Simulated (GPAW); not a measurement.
## MoI: relaxation of cell and atoms with PBE+U

MoI:

```
Mo I
1.0
     0.00000    3.17885    3.17885
     3.17885    0.00000    3.17885
     3.17885    3.17885    0.00000
Mo I
1 1
Direct
  0.00000 0.00000 0.00000
  0.75000 0.75000 0.75000
```

The cell was built by a generator and needn't be a form met in nature.

- Program: GPAW 26.7.0
- Task: relaxation of cell and atoms
- Functional: PBE
- Potentials or basis: GPAW PAW data sets (gpaw-data 1.2.1)
- Cutoff: 600 eV
- Basis: pw
- k mesh: 7 × 7 × 7
- Occupations: fermi-dirac, width 0.05 eV
- Spin: no spin polarisation
- Hubbard terms: Mo d U = 5 eV
- Maxiter: 150
- Optimizer: BFGS
- Fmax: 0.02 eV/Å
- Max steps: 60
- Convergence: density=1e-05 forces=0.0001

```yaml
Relaxed_volume: 34.39 Å³/atom
Relaxed_cell: a = 4.599 Å, b = 4.599 Å, c = 4.599 Å, α = 60.00°, β = 60.00°, γ = 60.00°
Space_group_after_relaxing_to_0.05_Å: F-43m (No. 216)
Energy_gained_by_relaxing: 19.9 meV/atom
Ionic_steps: 4
Pressure_after_relaxing: 0.1 GPa
Band_gap_on_the_k_mesh: none (metal or under the smearing width)
```

The path:
```csv
step,energy change (eV),largest force (eV/Å),pressure (GPa),volume (Å³)
1,0.0000,0.0000,3.11,64.25
2,-0.0148,0.0000,2.40,65.11
3,-0.0395,0.0000,0.28,68.32
4,-0.0397,0.0000,0.05,68.78
```

Final structure:
```cif
data_structure
_symmetry_space_group_name_H-M 'P 1'
_symmetry_Int_Tables_number 1
_cell_length_a 4.5988
_cell_length_b 4.5988
_cell_length_c 4.5988
_cell_angle_alpha 60.000
_cell_angle_beta 60.000
_cell_angle_gamma 60.000
_cell_volume 68.78
loop_
_atom_site_label
_atom_site_type_symbol
_atom_site_fract_x
_atom_site_fract_y
_atom_site_fract_z
_atom_site_occupancy
Mo1 Mo 0.00000 0.00000 0.00000 1
I1 I 0.75000 0.75000 0.75000 1
```

Levels at points of the mesh, in eV from the Fermi level:
| k point | band 6 | band 7 | band 8 | band 9 | band 10 | band 11 | band 12 | band 13 | band 14 | band 15 |
| --- | --- | --- | --- | --- | --- | --- | --- | --- | --- | --- |
| (0.00, 0.00, 0.00) | -5.13 | -5.13 | -5.13 | -3.94 | -3.94 | -0.53 | 3.07 | 3.07 | 3.07 | 4.32 |

Run time: 88 s on 1 thread of Arm Neoverse V1 (shared host), peak memory 0.21 GiB.

Caveat: the real-space grid changes only in steps as the cell moves; an odd number of electrons without spin polarisation forces a metal; a magnetic or distorted state may lie lower; U without spin polarisation on a metal has little footing. The run has no spin-orbit coupling, so splittings on I are missing.
